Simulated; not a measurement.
# TePd: the cost of one run

Program: an electronic-structure code. Level of theory: DFT PBE, scalar-relativistic, plane waves, PAW, and further levels as typed in the inputs. These are calculated values, not measurements.

## (1) The system as given

The structure is hexagonal, space group P6_3/mmc (No. 194). Conventional cell: a = 4.152 Å, b = 4.152 Å, c = 5.671 Å, α = 90.00°, β = 90.00°, γ = 120.00°. Te (site symmetry -6m2) is surrounded by 6 Pd at 2.79 Å. Pd (site symmetry -3m) has 6 Te at 2.79 Å and 2 Pd at 2.84 Å as nearest neighbours.

Coordinates:

```cif
data_structure
_symmetry_space_group_name_H-M 'P6_3/mmc'
_symmetry_Int_Tables_number 194
_cell_length_a 4.1520
_cell_length_b 4.1520
_cell_length_c 5.6710
_cell_angle_alpha 90.000
_cell_angle_beta 90.000
_cell_angle_gamma 120.000
_cell_volume 84.67
loop_
_atom_site_label
_atom_site_type_symbol
_atom_site_symmetry_multiplicity
_atom_site_Wyckoff_symbol
_atom_site_fract_x
_atom_site_fract_y
_atom_site_fract_z
_atom_site_occupancy
Te1 Te 2 c 0.33333 0.66667 0.25000 1
Pd1 Pd 2 a 0.00000 0.00000 0.00000 1
```

## (2) Relaxing cell and atoms: TePd, no spin

input.yaml

```yaml
crystal:
  lattice:
    - [4.152, 0.0, 0.0]
    - [-2.076, 3.5957374765, 0.0]
    - [0.0, 0.0, 5.671]
  atoms:
    - { symbol: Te, position: [0.3333333333, 0.6666666667, 0.25] }
    - { symbol: Te, position: [0.6666666667, 0.3333333333, 0.75] }
    - { symbol: Pd, position: [0.0, 0.0, 0.0] }
    - { symbol: Pd, position: [0.0, 0.0, 0.5] }
scf:
  occupations: { method: gaussian, width: 0.05 }
output:
  forces: true
  stress: true
hamiltonian:
  xc: pbe
kpoints:
  mp_grid: { grid: [15, 15, 10] }
relax:
  f_tol: 0.003
  cell: { stress_tol: 0.03 }
```

The run is started by

```console
> dft run input.yaml --threads 8 --pin off --max-ram 16384MiB --backend cpu --events-out ev --progress --plain --runs-dir out
```

What time and memory should one allow on 8 threads of Arm Neoverse V2, shared host?

About 15 s, with a peak of 0.76 GiB.
